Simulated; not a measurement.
# Mn: strong compression, part 3 of 4

How does Mn (diamond type) answer strong compression? Methods of the runs shown: PAW. 

DFT LDA; a cell built from a prototype (diamond type), not taken from measurement. The steps go on from the part before.

## (5) Volume scaled by 0.9, PAW

The input, input.yaml:

```yaml
crystal:
  lattice:
    - [0.0, 2.3313237354, 2.3313237354]
    - [2.3313237354, 0.0, 2.3313237354]
    - [2.3313237354, 2.3313237354, 0.0]
  atoms:
    - { symbol: Mn, position: [-0.125, -0.125, -0.125], spin: 3.0 }
    - { symbol: Mn, position: [0.125, 0.125, 0.125], spin: 3.0 }
magnetization:
  spin_polarized: true
kpoints:
  mp_grid: { grid: [14, 14, 14] }
scf:
  occupations: { method: fermi_dirac, width: 0.08 }
hamiltonian:
  xc: lda
  pseudopotentials: { kind: paw }
output:
  forces: true
  stress: true
  eigenvalues: true
  populations: true
  write_density: true
  write_potential: true
  elf: true
  volumetric_format: npy
```

Started as:

```console
$ dft run input.yaml --threads 1 --pin off --max-ram 3072MiB --backend cpu --events-out ev --progress --plain --runs-dir out
```

Standard output:

```text
Engine: dft
Pseudopotentials: kind: paw
Pseudopotential: Mn, paw, valence charge 15, recommended cutoff 420 eV (normal)
Functional definition: SPW92
  exchange = slater_x
  correlation = pw_c
Crystal: 2 atoms, lattice volume = 25.342 Å³
Basis set: ecut = 420 eV, 531 PW (Γ)
Bands: 22, of which v1, the nominal top of the filled ones, is band 15 counted from 1 (14 counted from 0)
Symmetry: 48 space group operations
Space group: Fd-3m (ITA 227), of the structure as read, at distance tolerance 2.9e-5 Å
Magnetic group: BNS 227.128 (UNI 1630), of the structure as read, at distance tolerance 2.9e-5 Å
k-points: 104 of 2744
Non-local potential: Mn, projectors of the file, l = 0: 3, l = 1: 2, l = 2: 3, l = 3: 1
PAW form: soft (Blöchl's): semilocal exchange-correlation on the pseudo side does not see the compensation charge
PAW frozen core: Mn, regenerated for the run's functional, and the local potential with it (the file was generated under x = pbe(κ = 0.804, μ = 0.2195149727645171), c = pbe(β = 0.06672455060314922))
PAW one-centre angular grid: Mn, 590 points (default); XC on 64 Gauss nodes
Initial density: superposition of atomic densities (chi_scale 0.1, normalization cell)
Starting moments: Σ|m| = 6 μB on 2 of 2 sites
Initial wavefunctions: pseudopotential atomic-orbital guess
Functional: x = slater, c = lda
SCF iter   1: F=—  HF=-7677.743681 eV  |F-HF|=—  |Δ(HF+E_count)|=         —  Δρ=3.32e-1 (↑3.32e-1 ↓2.45e-1)  dr2=1.77e0  dr2_m=1.89e1  M=0.199 μB ∫|m|=0.220 μB  β_m=0.30  ethr=3.10e-3  ⟨swp⟩=4.2  Hψ=17059  notcnv=0
Mixer restart at iter 1: flushing history
preconditioner: auto → Kerker (q_TF=auto, 2.806 Å⁻¹)  [metal: Δε(μ)=0.002 eV  Ē_g=6.669 eV  σ=0.080 eV  W_gap=0.01  n_scr=14 (ndim 8)  ℏωp=27.6 eV  f_vac=0.000  D(μ)=1.37/eV (n_scr^D=14)]
spin=Collinear: Kerker preconditioning applied to the charge; magnetization (m = ρ↑ − ρ↓) channel mixes plain (no charge-response kernel on spin).
SCF iter   2: F=—  HF=-7676.811796 eV  |F-HF|=—  |Δ(HF+E_count)|=   9.32e-1  Δρ=2.10e-1 (↑2.10e-1 ↓1.93e-1)  dr2=3.56e-1  dr2_m=9.26e0  M=0.212 μB ∫|m|=0.220 μB  β_m=0.62  ethr=3.10e-3  ⟨swp⟩=2.4  Hψ=8136  notcnv=0  defer=204
SCF iter   3: F=—  HF=-7679.570745 eV  |F-HF|=—  |Δ(HF+E_count)|=    2.76e0  Δρ=3.08e-2 (↑3.08e-2 ↓2.31e-2)  dr2=1.33e-1  dr2_m=1.31e-1  M=0.057 μB ∫|m|=0.058 μB  β_m=0.63  ethr=1.19e-3  ⟨swp⟩=3.1  Hψ=8979  notcnv=0  defer=206
SCF iter   4: F=—  HF=-7679.593797 eV  |F-HF|=—  |Δ(HF+E_count)|=   2.31e-2  Δρ=1.28e-2 (↑9.20e-3 ↓1.28e-2)  dr2=1.67e-1  dr2_m=1.37e-3  M=0.013 μB ∫|m|=0.014 μB  β_m=0.80  ethr=4.45e-4  ⟨swp⟩=2.9  Hψ=9401  notcnv=0  defer=205
SCF iter   5: F=—  HF=-7679.548214 eV  |F-HF|=—  |Δ(HF+E_count)|=   4.56e-2  Δρ=8.91e-3 (↑4.54e-3 ↓8.91e-3)  dr2=2.11e-2  dr2_m=1.67e-3  M=-0.007 μB ∫|m|=0.007 μB  β_m=0.90  ethr=4.45e-4  ⟨swp⟩=2.2  Hψ=7440  notcnv=0  defer=205
SCF iter   6: F=—  HF=-7679.550220 eV  |F-HF|=—  |Δ(HF+E_count)|=   2.01e-3  Δρ=2.35e-3 (↑1.94e-3 ↓2.35e-3)  dr2=2.32e-3  dr2_m=1.87e-5  M=-0.001 μB ∫|m|=0.001 μB  β_m=0.95  ethr=7.04e-5  ⟨swp⟩=2.6  Hψ=8365  notcnv=0  defer=185
SCF iter   7: F=—  HF=-7679.550189 eV  |F-HF|=—  |Δ(HF+E_count)|=   3.10e-5  Δρ=2.86e-4 (↑2.20e-4 ↓2.86e-4)  dr2=3.79e-5  dr2_m=9.43e-7  M=-0.000 μB ∫|m|=0.000 μB  β_m=0.98  ethr=7.75e-6  ⟨swp⟩=2.1  Hψ=7047  notcnv=0  defer=185
SCF iter   8: F=—  HF=-7679.550210 eV  |F-HF|=—  |Δ(HF+E_count)|=   2.14e-5  Δρ=5.12e-5 (↑4.24e-5 ↓5.12e-5)  dr2=1.34e-6  dr2_m=9.15e-9  M=-0.000 μB ∫|m|=0.000 μB  β_m=0.99  ethr=1.26e-7  ⟨swp⟩=2.3  Hψ=6763  notcnv=0  defer=185
SCF iter   9: F=—  HF=-7679.550211 eV  |F-HF|=—  |Δ(HF+E_count)|=   2.35e-7  Δρ=4.39e-6 (↑3.52e-6 ↓4.39e-6)  dr2=9.61e-9  dr2_m=5.66e-10  M=0.000 μB ∫|m|=0.000 μB  β_m=0.99  ethr=4.45e-9  ⟨swp⟩=2.0  Hψ=6379  notcnv=0  defer=185
SCF iter  10: F=—  HF=-7679.550211 eV  |F-HF|=—  |Δ(HF+E_count)|=   1.49e-8  Δρ=1.48e-6 (↑1.30e-6 ↓1.48e-6)  dr2=1.55e-9  dr2_m=2.60e-12  M=0.000 μB ∫|m|=0.000 μB  β_m=1.00  ethr=3.20e-11  ⟨swp⟩=2.1  Hψ=7401  notcnv=0  defer=185
SCF iter  11: F=-7679.550211 eV  HF=-7679.550211 eV  |F-HF|=4.82e-11  |Δ(HF+E_count)|=  8.00e-11  Δρ=3.25e-7 (↑3.25e-7 ↓2.53e-7)  dr2=5.68e-11  dr2_m=3.53e-13  M=-0.000 μB ∫|m|=0.000 μB  ethr=5.17e-12  ⟨swp⟩=8.5  Hψ=24618  notcnv=0
SCF 1 converged in 11 iterations: F = -7679.550211 eV  dr2 = 5.68e-11
WARN: the starting moments were not kept: the SCF closed with an absolute magnetisation of 3.9e-7 μB, where they sum to 6 μB in size (2 sites). That is at most 0.1 of that sum. Measured as dr2_m measures the in/out step, that magnetisation stands 1.2e-13 eV from none, at or under the dr2_threshold of 1.0e-7 eV: it is no larger than a step whose dr2_m would equal this threshold. The system may hold no moment; this SCF shows only that its start led to no more than that. To try another start: raise the starting moments (crystal.atoms[].spin, magnetization.per_species, magnetization.initial_magnetization, or on a non-collinear deck that types none of these the spinor_matrix: blocks that start its atoms; where the total moment is fixed, keep their sum and leave initial_magnetization as it is; typed ones take the place of any that the run laid by itself, positive ones on a crystal's lanthanoids without a Hubbard term where scf.initial_density.shell_occupations: [] is typed) or, if the notice of its spin-set hold's release reads "site moments contracting" or "site moments show no strong build", lengthen the hold (scf.mixing.spin_hold: { on: { confirm: 4 } }). Each may lead to a state that holds a moment. A second SCF, from the converged charge density, with the starting moments and any scf.initial_density.shell_occupations laid on it anew, would have followed, and was not run: the deck does not ask for one (magnetization.retry_lost_moments is false, the default). To let it run, set magnetization.retry_lost_moments: true and run the deck again, where that key's refused combinations let it; where memory then withholds it, that run's warning says so.
SCF converged after 11 iterations
Magnetization: -0.0000 μB (15.0000 up, 15.0000 down)
Absolute magnetization: 0.0000 μB (∫|ρ↑−ρ↓|, with the PAW one-centre terms)
Spin contamination: 0.0000 ħ² per cell (⟨S²⟩ above its minimum at these occupations)
Per-site moments (μB) at R_I (Å): [(-1.7563322234231416e-7, 0.8328315514620873), (-1.7563322240133226e-7, 0.8328315514620873)]
Free energy (F): -7679.550211 eV
Harris-Foulkes:  -7679.550211 eV  (|F-HF|=4.82e-11)
Internal energy: -7679.510033 eV  (E = F + TS)
E sigma→0 (E₀):  -7679.530122 eV
Entropy (-TS):   -0.040177 eV (-20.089 meV/atom)
Fermi energy:    16.064353 eV
--- Per-component energies (eV) ---
  E_band       = -426.994970
  E_kinetic    = 629.256376
  E_local      = -4034.215305  (includes V_loc(G=0)·N_el)
  E_nonlocal   = 493.517748
  E_hartree    = 1691.156702
  E_xc         = -230.451725
  E_vxc        = -296.674280  (∫ρ·V_xc dr)
  E_paw        = -2486.433088  (= ΣΔE_a)
  E_vpaw       = -601.192280  (= ΣTr[D̂ρ^β])
  E_aug_tail   = -0.000020  (compensation charges beyond the density's cutoff)
  E_ewald      = -3743.108627
  E_core_change = 0.767906  (= ΣΔE_core)
  E_smearing   = -0.040177  (= −TS)
  E_closure    = 0.000000  (closes the sum)
  Σ components = -7679.550211   (vs F -7679.550211, Δ=0.00e0)
--- Forces (eV/Å), atoms counted from 1 ---
  atom   1  Mn    -0.00000000    -0.00000000     0.00000000
  atom   2  Mn    -0.00000000     0.00000000    -0.00000000
  max |Σ_I F_I| component: 1.85e-16 eV/Å
--- Stress (GPa, compression-positive) ---
       22.720010      -0.000000       0.000000
       -0.000000      22.720010       0.000000
       -0.000000       0.000000      22.720010
  P = ⅓ Tr σ = 22.7200 GPa (227.200 kbar)
--- Band table (eV; the first three rows and the last of 208) ---
  k-point 0 ↑: bands = ["-62.4094", "-61.5047", "-31.7454", "-31.7454", "-31.7454", "-30.5913", "-30.5913", "-30.5913", "9.2888", "13.2466", "13.2466", "14.0079", "14.0079", "14.0079", "16.5610", "16.5610", "16.5610", "18.8960", "18.8960", "32.1543", "32.1543", "32.1543"]
  k-point 1 ↑: bands = ["-62.4010", "-61.5133", "-31.7535", "-31.7535", "-31.7460", "-30.5916", "-30.5830", "-30.5830", "9.4086", "13.1888", "13.1888", "14.0130", "14.1039", "14.1039", "16.4726", "16.5456", "16.5456", "18.8952", "18.8952", "30.2604", "31.6858", "31.6858"]
  k-point 2 ↑: bands = ["-62.3766", "-61.5383", "-31.7756", "-31.7756", "-31.7479", "-30.5921", "-30.5602", "-30.5602", "9.7591", "13.0927", "13.0927", "14.0389", "14.2907", "14.2907", "16.2174", "16.5258", "16.5258", "18.8878", "18.8878", "28.1003", "31.0329", "31.0329"]
  k-point 103 ↓: bands = ["-61.9598", "-61.9598", "-32.0472", "-32.0472", "-31.1679", "-31.1679", "-30.2946", "-30.2946", "12.0702", "12.0702", "14.5048", "14.5048", "15.3097", "15.3097", "15.8192", "15.8192", "19.1471", "19.1471", "20.7031", "20.7031", "21.1688", "21.1688"]
--- Löwdin populations: 2 sites ---
  site symbol       q [e]    m [muB]
     0     Mn     14.9035    -0.0000
     1     Mn     14.9035    -0.0000
  spilling = 0.006432 (of n_electrons = 30.000000)
```

It took 13 s on 1 thread of Arm Neoverse V1, shared host; peak memory 0.38 GiB.

Result: pressure 22.72 GPa; no gap; the start moments died away.

The fields are shown in the conventional cell of this run's space group, carried over from its grid by interpolation.

Density in a lattice plane of the grid's cell (edges 4.66 and 4.66 Å, at 0.125 of the third edge), which holds Mn.

Values in e/Å³, 12 rows by 12 columns:
```
 0.37  0.45  0.45  0.37  0.31  0.26  0.22  0.21  0.21  0.22  0.26  0.31
 0.22  0.21  0.21  0.22  0.26  0.31  0.37  0.45  0.45  0.37  0.31  0.26
 0.15  0.13  0.13  0.15  0.22  0.37  1.03  3.52  3.53  1.03  0.37  0.22
 0.13  0.10  0.10  0.13  0.21  0.45  3.53 18.51 18.58  3.53  0.45  0.21
 0.13  0.10  0.10  0.13  0.21  0.45  3.53 18.55 18.51  3.52  0.45  0.21
 0.15  0.13  0.13  0.15  0.22  0.37  1.03  3.53  3.53  1.03  0.37  0.22
 0.22  0.21  0.21  0.22  0.26  0.31  0.37  0.45  0.45  0.37  0.31  0.26
 0.37  0.45  0.45  0.37  0.31  0.26  0.22  0.21  0.21  0.22  0.26  0.31
 1.03  3.52  3.53  1.03  0.37  0.22  0.15  0.13  0.13  0.15  0.22  0.37
 3.53 18.51 18.58  3.53  0.45  0.21  0.13  0.10  0.10  0.13  0.21  0.45
 3.53 18.55 18.51  3.52  0.45  0.21  0.13  0.10  0.10  0.13  0.21  0.45
 1.03  3.53  3.53  1.03  0.37  0.22  0.15  0.13  0.13  0.15  0.22  0.37
```
Columns run along the first of these edges and rows up along the second, over one cell in 12 and 12 even steps from the bottom left corner. Atoms in the plane (fractional): Mn at (0.12, 0.12), Mn at (0.62, 0.62).

ELF in the same plane.

Ten even steps from '0' (0.16) to '9' (0.88):
```
000000011100111111100111
100000111001111111110011
111111110011100000111001
111111100111000000011100
000100001110124442101110
000000011100367875300111
000000011001479997400011
000000011000479997400011
000000011100367876300111
000100001110124442101110
111111100111000000011100
111111110011100000111001
100000111001111111110011
000000011100111111100111
124442101110000100001110
367875300111000000011100
479997400011000000011001
479997400011000000011000
367876300111000000011100
124442101110000100001110
```
Columns run along the first of these edges and rows up along the second, over one cell in 24 and 20 even steps from the bottom left corner. Atoms in the plane (fractional): Mn at (0.12, 0.12), Mn at (0.62, 0.62).

Both are smooth fields of the valence electrons: close to the nuclei they are not physical.

## (6) Volume scaled by 0.8, PAW

Changes to input.yaml since step 5:

```diff
@@ -2,5 +2,5 @@
   lattice:
-    - [0.0, 2.3313237354, 2.3313237354]
-    - [2.3313237354, 0.0, 2.3313237354]
-    - [2.3313237354, 2.3313237354, 0.0]
+    - [0.0, 2.2415671037, 2.2415671037]
+    - [2.2415671037, 0.0, 2.2415671037]
+    - [2.2415671037, 2.2415671037, 0.0]
   atoms:
@@ -22,5 +22 @@
   populations: true
-  write_density: true
-  write_potential: true
-  elf: true
-  volumetric_format: npy
```

Started as:

```console
$ dft run input.yaml --threads 1 --pin off --max-ram 3072MiB --backend cpu --events-out ev --progress --plain --runs-dir out
```

Standard output, shortened:

```text
[...]
[... 3 set-up lines as earlier in the session ...]
[...]
Crystal: 2 atoms, lattice volume = 22.526 Å³
Basis set: ecut = 420 eV, 459 PW (Γ)
Bands: 22, of which v1, the nominal top of the filled ones, is band 15 counted from 1 (14 counted from 0)
[... 1 set-up line as earlier in the session ...]
Space group: Fd-3m (ITA 227), of the structure as read, at distance tolerance 2.8e-5 Å
Magnetic group: BNS 227.128 (UNI 1630), of the structure as read, at distance tolerance 2.8e-5 Å
k-points: 104 of 2744
[...]
WARN: the starting moments were not kept: the SCF closed with an absolute magnetisation of 5.0e-7 μB, where they sum to 6 μB in size (2 sites). That is at most 0.1 of that sum. Measured as dr2_m measures the in/out step, that magnetisation stands 1.6e-13 eV from none, at or under the [...]
--- Forces (eV/Å), atoms counted from 1 ---
  atom   1  Mn     0.00000000     0.00000000     0.00000000
  atom   2  Mn    -0.00000000     0.00000000     0.00000000
[...]
--- Stress (GPa, compression-positive) ---
       60.902873       0.000000      -0.000000
       -0.000000      60.902873       0.000000
        0.000000      -0.000000      60.902873
  P = ⅓ Tr σ = 60.9029 GPa (609.029 kbar)
--- Band table (eV; the first three rows and the last of 208) ---
[... band rows left out ...]
[...]
--- Löwdin populations: 2 sites ---
  site symbol       q [e]    m [muB]
     0     Mn     14.9160    -0.0000
     1     Mn     14.9160    -0.0000
  spilling = 0.005600 (of n_electrons = 30.000000)
```

Run time: 12 s. Hardware: 1 thread of Arm Neoverse V1, shared host; peak memory 0.37 GiB.

Read from it: pressure 60.90 GPa; no gap; the start moments died away.

## (7) Volume scaled by 0.7, PAW

Changes to input.yaml since step 6:

```diff
@@ -2,5 +2,5 @@
   lattice:
-    - [0.0, 2.2415671037, 2.2415671037]
-    - [2.2415671037, 0.0, 2.2415671037]
-    - [2.2415671037, 2.2415671037, 0.0]
+    - [0.0, 2.1439818055, 2.1439818055]
+    - [2.1439818055, 0.0, 2.1439818055]
+    - [2.1439818055, 2.1439818055, 0.0]
   atoms:
```

Started as:

```console
$ dft run input.yaml --threads 1 --pin off --max-ram 3072MiB --backend cpu --events-out ev --progress --plain --runs-dir out
```

Standard output, shortened:

```text
[...]
[... 3 set-up lines as earlier in the session ...]
[...]
Crystal: 2 atoms, lattice volume = 19.710 Å³
Basis set: ecut = 420 eV, 387 PW (Γ)
Bands: 22, of which v1, the nominal top of the filled ones, is band 15 counted from 1 (14 counted from 0)
[... 1 set-up line as earlier in the session ...]
Space group: Fd-3m (ITA 227), of the structure as read, at distance tolerance 2.7e-5 Å
Magnetic group: BNS 227.128 (UNI 1630), of the structure as read, at distance tolerance 2.7e-5 Å
k-points: 104 of 2744
[...]
WARN: the starting moments were not kept: the SCF closed with an absolute magnetisation of 2.1e-7 μB, where they sum to 6 μB in size (2 sites). That is at most 0.1 of that sum. Measured as dr2_m measures the in/out step, that magnetisation stands 2.4e-14 eV from none, at or under the [...]
--- Forces (eV/Å), atoms counted from 1 ---
  atom   1  Mn     0.00000000     0.00000000     0.00000000
  atom   2  Mn     0.00000000     0.00000000    -0.00000000
[...]
--- Stress (GPa, compression-positive) ---
      126.011742       0.000000      -0.000000
        0.000000     126.011742       0.000000
        0.000000       0.000000     126.011742
  P = ⅓ Tr σ = 126.0117 GPa (1260.117 kbar)
--- Band table (eV; the first three rows and the last of 208) ---
[... band rows left out ...]
[...]
--- Löwdin populations: 2 sites ---
  site symbol       q [e]    m [muB]
     0     Mn     14.9272     0.0000
     1     Mn     14.9272     0.0000
  spilling = 0.004850 (of n_electrons = 30.000000)
```

Run time: 11 s. Hardware: 1 thread of Arm Neoverse V1, shared host; peak memory 0.36 GiB.

In short: pressure 126.01 GPa; no gap; the start moments died away.

## (8) Volume scaled by 0.6, PAW

Changes to input.yaml since step 7:

```diff
@@ -2,5 +2,5 @@
   lattice:
-    - [0.0, 2.1439818055, 2.1439818055]
-    - [2.1439818055, 0.0, 2.1439818055]
-    - [2.1439818055, 2.1439818055, 0.0]
+    - [0.0, 2.0365988722, 2.0365988722]
+    - [2.0365988722, 0.0, 2.0365988722]
+    - [2.0365988722, 2.0365988722, 0.0]
   atoms:
```

Started as:

```console
$ dft run input.yaml --threads 1 --pin off --max-ram 3072MiB --backend cpu --events-out ev --progress --plain --runs-dir out
```

Standard output, shortened:

```text
[...]
[... 3 set-up lines as earlier in the session ...]
[...]
Crystal: 2 atoms, lattice volume = 16.895 Å³
Basis set: ecut = 420 eV, 331 PW (Γ)
Bands: 22, of which v1, the nominal top of the filled ones, is band 15 counted from 1 (14 counted from 0)
[... 1 set-up line as earlier in the session ...]
Space group: Fd-3m (ITA 227), of the structure as read, at distance tolerance 2.6e-5 Å
Magnetic group: BNS 227.128 (UNI 1630), of the structure as read, at distance tolerance 2.6e-5 Å
k-points: 104 of 2744
[...]
WARN: the starting moments were not kept: the SCF closed with an absolute magnetisation of 4.0e-7 μB, where they sum to 6 μB in size (2 sites). That is at most 0.1 of that sum. Measured as dr2_m measures the in/out step, that magnetisation stands 1.3e-13 eV from none, at or under the [...]
--- Forces (eV/Å), atoms counted from 1 ---
  atom   1  Mn     0.00000000     0.00000000    -0.00000000
  atom   2  Mn     0.00000000     0.00000000     0.00000000
[...]
--- Stress (GPa, compression-positive) ---
      241.967095      -0.000000       0.000000
        0.000000     241.967095       0.000000
        0.000000      -0.000000     241.967095
  P = ⅓ Tr σ = 241.9671 GPa (2419.671 kbar)
--- Band table (eV; the first three rows and the last of 208) ---
[... band rows left out ...]
[...]
--- Löwdin populations: 2 sites ---
  site symbol       q [e]    m [muB]
     0     Mn     14.9345     0.0000
     1     Mn     14.9345     0.0000
  spilling = 0.004365 (of n_electrons = 30.000000)
```

It took 9 s on 1 thread of Arm Neoverse V1, shared host; peak memory 0.35 GiB.

This run gives: pressure 241.97 GPa; no gap; the start moments died away.

## (9) Volume scaled by 0.5, PAW

Changes to input.yaml since step 8:

```diff
@@ -2,5 +2,5 @@
   lattice:
-    - [0.0, 2.0365988722, 2.0365988722]
-    - [2.0365988722, 0.0, 2.0365988722]
-    - [2.0365988722, 2.0365988722, 0.0]
+    - [0.0, 1.9165129151, 1.9165129151]
+    - [1.9165129151, 0.0, 1.9165129151]
+    - [1.9165129151, 1.9165129151, 0.0]
   atoms:
```

Started as:

```console
$ dft run input.yaml --threads 1 --pin off --max-ram 3072MiB --backend cpu --events-out ev --progress --plain --runs-dir out
```

Standard output, shortened:

```text
[...]
[... 3 set-up lines as earlier in the session ...]
[...]
Crystal: 2 atoms, lattice volume = 14.079 Å³
Basis set: ecut = 420 eV, 283 PW (Γ)
Bands: 22, of which v1, the nominal top of the filled ones, is band 15 counted from 1 (14 counted from 0)
[... 1 set-up line as earlier in the session ...]
Space group: Fd-3m (ITA 227), of the structure as read, at distance tolerance 2.4e-5 Å
Magnetic group: BNS 227.128 (UNI 1630), of the structure as read, at distance tolerance 2.4e-5 Å
k-points: 104 of 2744
[...]
WARN: the starting moments were not kept: the SCF closed with an absolute magnetisation of 5.0e-8 μB, where they sum to 6 μB in size (2 sites). That is at most 0.1 of that sum. Measured as dr2_m measures the in/out step, that magnetisation stands 7.8e-16 eV from none, at or under the [...]
--- Forces (eV/Å), atoms counted from 1 ---
  atom   1  Mn     0.00000000     0.00000000    -0.00000000
  atom   2  Mn     0.00000000     0.00000000     0.00000000
[...]
--- Stress (GPa, compression-positive) ---
      462.480868       0.000000      -0.000000
       -0.000000     462.480868       0.000000
       -0.000000      -0.000000     462.480868
  P = ⅓ Tr σ = 462.4809 GPa (4624.809 kbar)
--- Band table (eV; the first three rows and the last of 208) ---
[... band rows left out ...]
[...]
--- Löwdin populations: 2 sites ---
  site symbol       q [e]    m [muB]
     0     Mn     14.9341     0.0000
     1     Mn     14.9341     0.0000
  spilling = 0.004396 (of n_electrons = 30.000000)
```

Wall time 9.5 s (1 thread of Arm Neoverse V1, shared host); peak memory 0.34 GiB.

This run gives: pressure 462.48 GPa; no gap; the start moments died away.

(Continued in part 4 of 4.)
